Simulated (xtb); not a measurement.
# GFN1-xTB run of CH4F2OSn (SMILES C[O][SnH]([F])[F])

Wanted: a geometry optimisation of CH4F2OSn. 

Program for the calculation: xtb 6.7.1.

5 further runs of the same task are left out: 1 that didn't finish, 4 set aside as unsound or not needed.

### 1 The molecule

CH4F2OSn has 9 atoms, charge 0, and is taken as a singlet. SMILES: `C[O][SnH]([F])[F]`. The shape comes from GFN2-xTB, which is rough for such elements, and wasn't checked as a minimum. This is one conformer, not always the lowest. The run starts from this shape.

Bond lengths: C1–O2 1.413 Å, O2–Sn3 1.953 Å, Sn3–F4 1.950 Å, Sn3–F5 1.924 Å, C1–H6 1.091 Å, C1–H7 1.091 Å, C1–H8 1.092 Å, Sn3–H9 1.696 Å. Some angles: C1–O2–Sn3 125.0°, O2–Sn3–F4 102.9°, O2–Sn3–F5 102.9°, F4–Sn3–F5 106.7°, O2–C1–H6 111.6°, O2–C1–H7 104.8°, O2–C1–H8 112.6°, O2–Sn3–H9 128.1°, F4–Sn3–H9 107.3°, F5–Sn3–H9 107.4°.

### 2 A geometry optimisation at GFN1-xTB

Input file xcontrol:

```
$chrg 0
$spin 0
$end
```

Input file start.xyz:

```xyz
9

C      0.12801000    -1.48897000    -0.43380000
O      0.76747000    -0.39750000     0.19603000
Sn    -0.07686000     1.31872000     0.59220000
F     -1.19926000     1.62472000    -0.97322000
F      1.39075000     2.55677000     0.47090000
H     -0.50096000    -2.04394000     0.26441000
H      0.94187000    -2.13096000    -0.77280000
H     -0.46229000    -1.18564000    -1.30057000
H     -0.98873000     1.74679000     1.95685000
```

Command:

```console
$ xtb start.xyz --gfn 1 --opt vtight --input xcontrol > out.txt 2> xtb.err
```

What it wrote:

```text
* xtb version 6.7.1
[...]
          :  # basis functions                  34          :
[...]
          :  # electrons                        32          :
[...]
          :  Hamiltonian                  GFN1-xTB          :
[...]
          :  net charge                          0          :
          :  unpaired electrons                  0          :
[...]
   *** convergence criteria satisfied after 10 iterations ***
[...]
   *** GEOMETRY OPTIMIZATION CONVERGED AFTER 41 ITERATIONS ***
[...]
   *** convergence criteria satisfied after 3 iterations ***
[...]
         ::                     SUMMARY                     ::
         :::::::::::::::::::::::::::::::::::::::::::::::::::::
         :: total energy             -21.751086800259 Eh    ::
         :: gradient norm              0.000158683312 Eh/a0 ::
         :: HOMO-LUMO gap              4.578834883070 eV    ::
         ::.................................................::
         :: SCC energy               -21.821686329590 Eh    ::
         :: -> electrostatic           0.077145402072 Eh    ::
         :: repulsion energy           0.072849246991 Eh    ::
         :: dispersion energy         -0.002249717660 Eh    ::
         :: halogen bond corr.         0.000000000000 Eh    ::
         :: add. restraining           0.000000000000 Eh    ::
         :: total charge               0.000000000000 e     ::
         :::::::::::::::::::::::::::::::::::::::::::::::::::::
[...]
        16        2.0000           -0.4787981             -13.0288 (HOMO)
        17                         -0.3105290              -8.4499 (LUMO)
[...]
     #   Z sym  total        # sym  WBO       # sym  WBO       # sym  WBO
 ---------------------------------------------------------------------------
     1   6 C    3.907 --     8 H    0.987     7 H    0.987     6 H    0.971
                             2 O    0.944
     2   8 O    2.204 --     1 C    0.944     3 Sn   0.890     9 H    0.149
     3  50 Sn   2.983 --     2 O    0.890     4 F    0.803     5 F    0.803
                             9 H    0.480
     4   9 F    1.153 --     3 Sn   0.803     9 H    0.162
     5   9 F    1.153 --     3 Sn   0.803     9 H    0.162
     6   1 H    1.017 --     1 C    0.971
     7   1 H    1.009 --     1 C    0.987
     8   1 H    1.008 --     1 C    0.987
     9   1 H    0.975 --     3 Sn   0.480     5 F    0.162     4 F    0.162
                             2 O    0.149
 ---------------------------------------------------------------------------
[...]
          | TOTAL ENERGY              -21.751086800259 Eh   |
          | GRADIENT NORM               0.000158683312 Eh/α |
          | HOMO-LUMO GAP               4.578834883070 eV   |
           -------------------------------------------------
[...]
```

Standard error:

```text
normal termination of xtb
```

It also wrote xtbopt.xyz:

```text
9
 energy: -21.751086800259 gnorm: 0.000158683312 xtb: 6.7.1
C            0.15686780035275       -1.52104398585851       -0.40896447363919
O           -0.20726163193244       -0.49438126932709        0.46975086626286
Sn          -0.20056641914211        1.40394708762451        0.50804970905107
F           -1.19734899941074        2.15545640806727       -0.89916061189801
F            1.52059240467693        2.12329071895844        0.26533830192485
H           -0.07453123824087       -2.47530476666915        0.07971237074560
H            1.22839810370047       -1.49056608512428       -0.63376795090431
H           -0.40501658578986       -1.45991728991875       -1.34696313349683
H           -0.82113343421409        1.75850918224746        1.96600492195410
```

It took 0.68 s on 1 thread of Intel Xeon at 2.70GHz, shared host.

Step by step:

```csv
step,energy from the first frame kept (eV)
0,0.0000
2,-0.0969
4,-0.1125
6,-0.1324
8,-0.1680
10,-0.1892
12,-0.1987
14,-0.2054
16,-0.2087
18,-0.2094
20,-0.2099
22,-0.2104
24,-0.2112
26,-0.2121
28,-0.2129
30,-0.2136
32,-0.2141
34,-0.2142
36,-0.2143
38,-0.2143
40,-0.2143
```

After the run. Bond lengths: C1–O2 1.400 Å, O2–Sn3 1.899 Å, Sn3–F4 1.881 Å, Sn3–F5 1.881 Å, C1–H6 1.097 Å, C1–H7 1.095 Å, C1–H8 1.095 Å, Sn3–H9 1.624 Å. Some angles: C1–O2–Sn3 138.2°, O2–Sn3–F4 112.5°, O2–Sn3–F5 112.5°, F4–Sn3–F5 103.6°, O2–C1–H6 107.7°, O2–C1–H7 111.3°, O2–C1–H8 111.3°, O2–Sn3–H9 103.6°, F4–Sn3–H9 112.5°, F5–Sn3–H9 112.5°.

### 3 Summary of results

At GFN1-xTB:

| quantity | value |
| --- | --- |
| total energy at the end | -21.75109 Eh |
| dipole moment | 3.23 D |
| HOMO energy | -13.03 eV |
| LUMO energy | -8.45 eV |
| HOMO–LUMO gap | 4.58 eV |
| dispersion energy | -5.91 kJ/mol |

**Reading.** At the final geometry: Bond lengths: C1–O2 1.400 Å, O2–Sn3 1.899 Å, Sn3–F4 1.881 Å, Sn3–F5 1.881 Å, C1–H6 1.097 Å, C1–H7 1.095 Å, C1–H8 1.095 Å, Sn3–H9 1.624 Å. Some angles: C1–O2–Sn3 138.2°, O2–Sn3–F4 112.5°, O2–Sn3–F5 112.5°, F4–Sn3–F5 103.6°, O2–C1–H6 107.7°, O2–C1–H7 111.3°, O2–C1–H8 111.3°, O2–Sn3–H9 103.6°, F4–Sn3–H9 112.5°, F5–Sn3–H9 112.5°. The optimisation took 41 steps and changed the energy by -0.214 eV. Mulliken charges run from -0.45 on O2 to +0.61 on Sn3.
